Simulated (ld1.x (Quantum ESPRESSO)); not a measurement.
# Pseudopotential generation for Be: ultrasoft, LDA (PW92), part 2 of 2

Aim: build the potential from the settings below, then test how well it stands in for the atom: other configurations, scattering, ghost states and the plane-wave cutoff that it needs.

ld1.x (Quantum ESPRESSO) 7.5; LDA (PW92), scalar-relativistic. Step numbers count through all parts.

## (3) Configuration tests

Be.test.in reads:

```
 &input
   title='Be', zed=4., rel=1, dft='PW', iswitch=2,
   config='[He] 2s2 2p0 3d-2'
 /
 &test
   file_pseudo='Be.UPF', nconf=10,
   configts(1)='1s2 2s2 2p0',
   configts(2)='1s2 2s1 2p0',
   configts(3)='1s2 2s0 2p0',
   configts(4)='1s2 2s1.5 2p0',
   configts(5)='1s2 2s0 2p1',
   configts(6)='1s2 2s1 2p1',
   configts(7)='1s2 2s0 2p2',
   configts(8)='1s1 2s2 2p0',
   configts(9)='1s2 2s1 2p0', lsdts(9)=1,
   configts(10)='1s2 2s1.5 2p0', lsdts(10)=1
 /
```

Launch:

```bash
$ ld1.x < Be.test.in > Be.test.out
```

Be.test.out, the pseudopotential blocks, each with the warnings that came before it:

```text
     Warning: n=1, l=0 expected 0 nodes, found 1
     ---------------------- Testing the pseudopotential ----------------------

     Be
     scalar relativistic calculation

     atomic number is  4.00   valence charge is  4.00
     dft =PW   lsd =0 sic =0 latt =0  beta=0.20 tr2=1.0E-14
     mesh =1041 r(mesh) = 100.85720 xmin = -7.00 dx = 0.01250

     n l     nl             e AE (Ry)        e PS (Ry)    De AE-PS (Ry)
     1 0     1S   1( 2.00)       -7.71342       -8.07056        0.35715  !
     2 0     2S   1( 2.00)       -0.41161       -0.36560       -0.04601  !
     2 1     2P   1( 0.00)       -0.15435       -0.20065        0.04630  !

     eps = 4.3E-17  iter = 11

     Etot =     -28.898536 Ry,     -14.449268 Ha,    -393.184614 eV
     Etotps =   -28.057363 Ry,     -14.028681 Ha,    -381.739865 eV

     Ekin =       7.611409 Ry,       3.805704 Ha,     103.558490 eV
     Encl =     -29.048193 Ry,     -14.524097 Ha,    -395.220806 eV
     Ehrt =      12.606207 Ry,       6.303103 Ha,     171.516182 eV
     Ecxc =      -4.523812 Ry,      -2.261906 Ha,     -61.549603 eV
     Epseu=     -14.702972 Ry,      -7.351486 Ha,    -200.044128 eV

     ---------------------- End of pseudopotential test ----------------------

     ---------------------- Testing the pseudopotential ----------------------

     Be
     scalar relativistic calculation

     atomic number is  4.00   valence charge is  4.00
     dft =PW   lsd =0 sic =0 latt =0  beta=0.20 tr2=1.0E-14
     mesh =1041 r(mesh) = 100.85720 xmin = -7.00 dx = 0.01250

     n l     nl             e AE (Ry)        e PS (Ry)    De AE-PS (Ry)
     1 0     1S   1( 2.00)       -8.55697       -8.77362        0.21666  !
     2 0     2S   1( 1.00)       -1.00256       -0.87248       -0.13008  !
     2 1     2P   1( 0.00)       -0.72159       -0.75609        0.03449  !

     eps = 2.5E-16  iter = 12

     Etot =     -28.199339 Ry,     -14.099670 Ha,    -383.671556 eV
     Etotps =   -27.443567 Ry,     -13.721784 Ha,    -373.388755 eV
     dEtot_ae =       0.699197 Ry
     dEtot_ps =       0.613795 Ry,   Delta E=       0.085402 Ry

     Ekin =       7.300379 Ry,       3.650190 Ha,      99.326719 eV
     Encl =     -26.244152 Ry,     -13.122076 Ha,    -357.069881 eV
     Ehrt =      10.333920 Ry,       5.166960 Ha,     140.600138 eV
     Ecxc =      -4.155212 Ry,      -2.077606 Ha,     -56.534535 eV
     Epseu=     -14.678502 Ry,      -7.339251 Ha,    -199.711197 eV

     ---------------------- End of pseudopotential test ----------------------

     Warning: n=2, l=1 expected 0 nodes, found 1
     ---------------------- Testing the pseudopotential ----------------------

     Be
     scalar relativistic calculation

     atomic number is  4.00   valence charge is  4.00
     dft =PW   lsd =0 sic =0 latt =0  beta=0.20 tr2=1.0E-14
     mesh =1041 r(mesh) = 100.85720 xmin = -7.00 dx = 0.01250

     n l     nl             e AE (Ry)        e PS (Ry)    De AE-PS (Ry)
     1 0     1S   1( 2.00)       -9.61388       -9.61546        0.00158
     2 0     2S   1( 0.00)       -1.49547       -1.23029       -0.26518  !
     2 1     2P   1( 0.00)       -1.24175       -1.13502       -0.10673  !

     eps = 1.1E-15  iter =  4

     Etot =     -26.893060 Ry,     -13.446530 Ha,    -365.898722 eV
     Etotps =   -26.322930 Ry,     -13.161465 Ha,    -358.141703 eV
     dEtot_ae =       2.005476 Ry
     dEtot_ps =       1.734433 Ry,   Delta E=       0.271043 Ry

     Ekin =       6.734961 Ry,       3.367481 Ha,      91.633818 eV
     Encl =     -22.883846 Ry,     -11.441923 Ha,    -311.350590 eV
     Ehrt =       8.307212 Ry,       4.153606 Ha,     113.025382 eV
     Ecxc =      -3.839818 Ry,      -1.919909 Ha,     -52.243381 eV
     Epseu=     -14.641439 Ry,      -7.320720 Ha,    -199.206931 eV

     ---------------------- End of pseudopotential test ----------------------

     ---------------------- Testing the pseudopotential ----------------------

     Be
     scalar relativistic calculation

     atomic number is  4.00   valence charge is  4.00
     dft =PW   lsd =0 sic =0 latt =0  beta=0.20 tr2=1.0E-14
     mesh =1041 r(mesh) = 100.85720 xmin = -7.00 dx = 0.01250

     n l     nl             e AE (Ry)        e PS (Ry)    De AE-PS (Ry)
     1 0     1S   1( 2.00)       -8.10523       -8.40116        0.29593  !
     2 0     2S   1( 1.50)       -0.69522       -0.61114       -0.08409  !
     2 1     2P   1( 0.00)       -0.42138       -0.48802        0.06664  !

     eps = 3.9E-15  iter = 11

     Etot =     -28.623038 Ry,     -14.311519 Ha,    -389.436273 eV
     Etotps =   -27.814055 Ry,     -13.907027 Ha,    -378.429492 eV
     dEtot_ae =       0.275498 Ry
     dEtot_ps =       0.243308 Ry,   Delta E=       0.032190 Ry

     Ekin =       7.489050 Ry,       3.744525 Ha,     101.893717 eV
     Encl =     -27.729245 Ry,     -13.864622 Ha,    -377.275598 eV
     Ehrt =      11.461521 Ry,       5.730761 Ha,     155.941939 eV
     Ecxc =      -4.342356 Ry,      -2.171178 Ha,     -59.080768 eV
     Epseu=     -14.693024 Ry,      -7.346512 Ha,    -199.908781 eV

     ---------------------- End of pseudopotential test ----------------------

     ---------------------- Testing the pseudopotential ----------------------

     Be
     scalar relativistic calculation

     atomic number is  4.00   valence charge is  4.00
     dft =PW   lsd =0 sic =0 latt =0  beta=0.20 tr2=1.0E-14
     mesh =1041 r(mesh) = 100.85720 xmin = -7.00 dx = 0.01250

     n l     nl             e AE (Ry)        e PS (Ry)    De AE-PS (Ry)
     1 0     1S   1( 2.00)       -8.58853       -8.72047        0.13194  !
     2 0     2S   1( 0.00)       -1.00791       -0.85746       -0.15046  !
     2 1     2P   1( 1.00)       -0.72833       -0.74084        0.01251  !

     eps = 5.7E-16  iter =  9

     Etot =     -27.919073 Ry,     -13.959536 Ha,    -379.858338 eV
     Etotps =   -27.327083 Ry,     -13.663542 Ha,    -371.803912 eV
     dEtot_ae =       0.979463 Ry
     dEtot_ps =       0.730279 Ry,   Delta E=       0.249184 Ry

     Ekin =       7.218913 Ry,       3.609457 Ha,      98.218315 eV
     Encl =     -26.470776 Ry,     -13.235388 Ha,    -360.153251 eV
     Ehrt =      10.458942 Ry,       5.229471 Ha,     142.301153 eV
     Ecxc =      -4.167031 Ry,      -2.083516 Ha,     -56.695347 eV
     Epseu=     -14.367132 Ry,      -7.183566 Ha,    -195.474782 eV

     ---------------------- End of pseudopotential test ----------------------

     ---------------------- Testing the pseudopotential ----------------------

     Be
     scalar relativistic calculation

     atomic number is  4.00   valence charge is  4.00
     dft =PW   lsd =0 sic =0 latt =0  beta=0.20 tr2=1.0E-14
     mesh =1041 r(mesh) = 100.85720 xmin = -7.00 dx = 0.01250

     n l     nl             e AE (Ry)        e PS (Ry)    De AE-PS (Ry)
     1 0     1S   1( 2.00)       -7.80926       -8.02724        0.21798  !
     2 0     2S   1( 1.00)       -0.45098       -0.36031       -0.09067  !
     2 1     2P   1( 1.00)       -0.19109       -0.23242        0.04133  !

     eps = 8.2E-15  iter =  9

     Etot =     -28.639966 Ry,     -14.319983 Ha,    -389.666582 eV
     Etotps =   -27.929567 Ry,     -13.964783 Ha,    -380.001116 eV
     dEtot_ae =       0.258571 Ry
     dEtot_ps =       0.127796 Ry,   Delta E=       0.130775 Ry

     Ekin =       7.570388 Ry,       3.785194 Ha,     103.000382 eV
     Encl =     -29.231584 Ry,     -14.615792 Ha,    -397.715959 eV
     Ehrt =      12.704287 Ry,       6.352143 Ha,     172.850629 eV
     Ecxc =      -4.526218 Ry,      -2.263109 Ha,     -61.582331 eV
     Epseu=     -14.446441 Ry,      -7.223220 Ha,    -196.553837 eV

     ---------------------- End of pseudopotential test ----------------------

     ---------------------- Testing the pseudopotential ----------------------

     Be
     scalar relativistic calculation

     atomic number is  4.00   valence charge is  4.00
     dft =PW   lsd =0 sic =0 latt =0  beta=0.20 tr2=1.0E-14
     mesh =1041 r(mesh) = 100.85720 xmin = -7.00 dx = 0.01250

     n l     nl             e AE (Ry)        e PS (Ry)    De AE-PS (Ry)
     1 0     1S   1( 2.00)       -7.88986       -7.98711        0.09725  !
     2 0     2S   1( 0.00)       -0.48129       -0.35611       -0.12518  !
     2 1     2P   1( 2.00)       -0.21935       -0.22803        0.00869  !

     eps = 3.0E-15  iter = 19

     Etot =     -28.378983 Ry,     -14.189492 Ha,    -386.115735 eV
     Etotps =   -27.801581 Ry,     -13.900791 Ha,    -378.259784 eV
     dEtot_ae =       0.519553 Ry
     dEtot_ps =       0.255781 Ry,   Delta E=       0.263772 Ry

     Ekin =       7.532307 Ry,       3.766153 Ha,     102.482253 eV
     Encl =     -29.401013 Ry,     -14.700507 Ha,    -400.021167 eV
     Ehrt =      12.794190 Ry,       6.397095 Ha,     174.073826 eV
     Ecxc =      -4.529281 Ry,      -2.264640 Ha,     -61.624003 eV
     Epseu=     -14.197784 Ry,      -7.098892 Ha,    -193.170692 eV

     ---------------------- End of pseudopotential test ----------------------

     BEWARE! Errors in PS-KS equations
     Warning: n=2, l=0 expected 1 nodes, found 2
     ---------------------- Testing the pseudopotential ----------------------

     Be
     scalar relativistic calculation

     atomic number is  4.00   valence charge is  4.00
     dft =PW   lsd =0 sic =0 latt =0  beta=0.20 tr2=1.0E-14
     mesh =1041 r(mesh) = 100.85720 xmin = -7.00 dx = 0.01250

     n l     nl             e AE (Ry)        e PS (Ry)    De AE-PS (Ry)
     1 0     1S   1( 1.00)      -10.98509      -13.25515        2.27006  !
     2 0     2S   1( 2.00)       -1.31459       -1.31459        0.00000
     2 1     2P   1( 0.00)       -1.04043       -1.04043        0.00000

     eps = 2.0E-15  iter =  9

     Etot =     -19.583888 Ry,      -9.791944 Ha,    -266.452373 eV
     Etotps =   -17.508278 Ry,      -8.754139 Ha,    -238.212255 eV
     dEtot_ae =       9.314648 Ry
     dEtot_ps =      10.549085 Ry,   Delta E=      -1.234437 Ry

     Ekin =       0.447257 Ry,       0.223628 Ha,       6.085241 eV
     Encl =     -11.516520 Ry,      -5.758260 Ha,    -156.690239 eV
     Ehrt =       2.118131 Ry,       1.059065 Ha,      28.818640 eV
     Ecxc =      -1.570925 Ry,      -0.785462 Ha,     -21.373520 eV
     Epseu=      -6.986221 Ry,      -3.493110 Ha,     -95.052377 eV

     ---------------------- End of pseudopotential test ----------------------

     ---------------------- Testing the pseudopotential ----------------------

     Be
     scalar relativistic calculation

     atomic number is  4.00   valence charge is  4.00
     dft =PW   lsd =1 sic =0 latt =0  beta=0.20 tr2=1.0E-14
     mesh =1041 r(mesh) = 100.85720 xmin = -7.00 dx = 0.01250

     n l     nl             e AE (Ry)        e PS (Ry)    De AE-PS (Ry)
     1 0     1S   1( 1.00)       -8.56086       -8.76682        0.20596  !
     2 0     2S   1( 1.00)       -1.05113       -0.91437       -0.13676  !
     2 1     2P   1( 0.00)       -0.76579       -0.79790        0.03212  !
     1 0     1S   2( 1.00)       -8.52433       -8.75907        0.23474  !
     2 0     2S   2( 0.00)       -0.87812       -0.75791       -0.12021  !
     2 1     2P   2( 0.00)       -0.60866       -0.64325        0.03459  !

     eps = 2.1E-16  iter =  9

     Etot =     -28.234845 Ry,     -14.117422 Ha,    -384.154631 eV
     Etotps =   -27.474277 Ry,     -13.737139 Ha,    -373.806587 eV
     dEtot_ae =       0.663691 Ry
     dEtot_ps =       0.583085 Ry,   Delta E=       0.080606 Ry

     Ekin =       7.323389 Ry,       3.661695 Ha,      99.639790 eV
     Encl =     -26.284609 Ry,     -13.142305 Ha,    -357.620329 eV
     Ehrt =      10.360088 Ry,       5.180044 Ha,     140.956173 eV
     Ecxc =      -4.191534 Ry,      -2.095767 Ha,     -57.028725 eV
     Epseu=     -14.681611 Ry,      -7.340806 Ha,    -199.753495 eV

     ---------------------- End of pseudopotential test ----------------------

     ---------------------- Testing the pseudopotential ----------------------

     Be
     scalar relativistic calculation

     atomic number is  4.00   valence charge is  4.00
     dft =PW   lsd =1 sic =0 latt =0  beta=0.20 tr2=1.0E-14
     mesh =1041 r(mesh) = 100.85720 xmin = -7.00 dx = 0.01250

     n l     nl             e AE (Ry)        e PS (Ry)    De AE-PS (Ry)
     1 0     1S   1( 1.00)       -8.11053       -8.40082        0.29029  !
     2 0     2S   1( 1.00)       -0.71785       -0.63069       -0.08715  !
     2 1     2P   1( 0.00)       -0.44124       -0.50761        0.06637  !
     1 0     1S   2( 1.00)       -8.09447       -8.39743        0.30296  !
     2 0     2S   2( 0.50)       -0.66623       -0.58609       -0.08014  !
     2 1     2P   2( 0.00)       -0.39599       -0.46286        0.06687  !

     eps = 3.5E-15  iter = 11

     Etot =     -28.629443 Ry,     -14.314722 Ha,    -389.523421 eV
     Etotps =   -27.819588 Ry,     -13.909794 Ha,    -378.504774 eV
     dEtot_ae =       0.269093 Ry
     dEtot_ps =       0.237775 Ry,   Delta E=       0.031318 Ry

     Ekin =       7.493123 Ry,       3.746561 Ha,     101.949128 eV
     Encl =     -27.737043 Ry,     -13.868522 Ha,    -377.381696 eV
     Ehrt =      11.466969 Ry,       5.733485 Ha,     156.016063 eV
     Ecxc =      -4.349114 Ry,      -2.174557 Ha,     -59.172704 eV
     Epseu=     -14.693523 Ry,      -7.346762 Ha,    -199.915565 eV

     ---------------------- End of pseudopotential test ----------------------
```

1 test gave no usable energy difference (1s1 2s2 2p0).

Excitation and ionisation energies from 1s2 2s2 2p0, with the error of the potential. Spin-polarised rows fill open shells by Hund's rule and count from the unpolarised reference. A star marks tests that logged a warning.

| valence configuration | charge | ΔE all-electron (eV) | error AE − PS (meV) |
| --- | --- | --- | --- |
| 1s2 2s1 2p0 | +1 | 9.513 | +1162 |
| 1s2 2s0 2p0 * | +2 | 27.286 | +3688 |
| 1s2 2s1.5 2p0 | +0.5 | 3.748 | +438 |
| 1s2 2s0 2p1 | +1 | 13.326 | +3390 |
| 1s2 2s1 2p1 | 0 | 3.518 | +1779 |
| 1s2 2s0 2p2 | 0 | 7.069 | +3589 |
| 1s2 2s1 2p0 (spin-polarised) | +1 | 9.030 | +1097 |
| 1s2 2s1.5 2p0 (spin-polarised) | +0.5 | 3.661 | +426 |

## (4) Scattering by logarithmic derivatives

Taken from the files of the generation run. The phase is arctan(r·u′/u) with u = r·R, unwrapped, with energies in Ry. A pole is an energy at which the radial function vanishes at the test radius. The pseudo phase is shifted by a multiple of π to meet the all-electron one at the reference energy. Levels narrower than the energy grid can be missing from the poles. Left out: p, where the overlap operator is not positive , so their phases aren't trusted. The last column is the largest difference on the grid between −1 and +1 Ry.

| channel | radius (bohr) | reference (Ry) | poles AE | poles PS | window around the reference with phases within 0.05 rad (Ry) | largest difference near zero (rad) |
| --- | --- | --- | --- | --- | --- | --- |
| s | 4.40 | -0.41 | -0.29, 1.62, 4.72 | -0.18, 2.01 | not even at the reference energy | 0.970 |
| d | 4.40 | 0.35 | 1.05, 3.30 | 0.97, 3.29 | not even at the reference energy | 0.429 |

Phases (rad) along the scan:

```
E (Ry)    s AE    s PS    d AE    d PS
-10.00   1.498   1.498   1.499   1.499
 -9.52   1.496   1.496   1.498   1.497
 -9.04   1.494   1.494   1.496   1.496
 -8.56   1.492   1.492   1.494   1.493
 -8.08   1.490   1.490   1.491   1.491
 -7.60   1.487   1.487   1.489   1.489
 -7.12   1.484   1.484   1.486   1.486
 -6.64   1.481   1.481   1.483   1.483
 -6.16   1.478   1.477   1.480   1.480
 -5.68   1.474   1.473   1.476   1.476
 -5.20   1.469   1.468   1.472   1.472
 -4.72   1.464   1.463   1.468   1.467
 -4.24   1.457   1.457   1.462   1.461
 -3.76   1.450   1.449   1.455   1.455
 -3.28   1.440   1.439   1.448   1.447
 -2.80   1.428   1.427   1.438   1.437
 -2.32   1.412   1.411   1.425   1.424
 -1.84   1.389   1.386   1.409   1.407
 -1.36   1.350   1.345   1.385   1.381
 -0.88   1.254   1.241   1.345   1.340
 -0.40  -1.224  -0.775   1.266   1.252
  0.08  -1.886  -1.756   0.984   0.892
  0.56  -3.202  -2.232  -1.079  -1.230
  1.04  -4.514  -4.269  -1.566  -1.600
  1.52  -4.691  -4.606  -1.766  -1.815
  2.00  -4.788  -4.710  -2.875  -3.490
  2.48  -4.924  -4.784  -4.501  -4.537
  2.96  -5.799  -4.884  -4.658  -4.666
  3.44  -7.588  -5.250  -4.732  -4.730
  3.92  -7.759  -7.389  -4.804  -4.782
  4.40  -7.824  -7.705  -4.956  -4.845
  4.88  -7.867  -7.788  -6.707  -4.960
```

## (5) Cutoff and ghost test in a Bessel basis

A separate test, outside the generator: the pseudo-atom's Hamiltonian at the reference potential is diagonalised in spherical Bessel functions j_l(qr) that vanish at 20 bohr, with q² up to the cutoff.

Even at 400 Ry an occupied level stays 7738 mRy from its reference, so no cutoffs are read; the levels have long settled, so the basis size isn't the cause: the level found isn't the valence state, or the test fails for this file. The basis also finds an s level at -26.07 Ry, below the valence levels, which may be a ghost. The overlap operator is not positive in p (lowest eigenvalue -0.313), so the test is not defined there. The ghost test is not conclusive.

## (6) Outcome

This closing draws on all 2 parts.

| quantity | value |
| --- | --- |
| cutoffs | not determined |
| bound ghosts | not determined |
| largest miss of a reference level | 4859 meV (1s) |
| largest test error (AE − PS), unpolarised tests | +3688 meV, for 1s2 2s0 2p0 (one of 3 tests with a warning) (1 test unsolved) |
| largest phase difference near zero energy, channels read | 0.970 rad |
| lowest eigenvalue of the overlap (Bessel basis) | -0.313 (p) |

The overlap operator is not positive definite in p, so a plane-wave run would break down once the basis is large enough. Already in the reference configuration the 1s level is off by 4859 meV. By total energies transferability is poor: the largest error is 3688 meV on 27.3 eV, for 1s2 2s0 2p0. Of the tests 1 gave no usable energy difference, which is a warning in itself. Even at 400 Ry an occupied level stays 7738 mRy from its reference, so no cutoffs are read; the levels have long settled, so the basis size isn't the cause: the level found isn't the valence state, or the test fails for this file. The basis also finds an s level at -26.07 Ry, below the valence levels, which may be a ghost. Ghosts could not be judged. Of the channels read, s scatters worst near zero energy, by up to 0.97 rad. All of this concerns the isolated atom, not yet a solid.

Timing: the calculation behind this took 2 s of wall time on one thread of Intel Xeon 6975P-C. The machine was shared, so the time is rough.
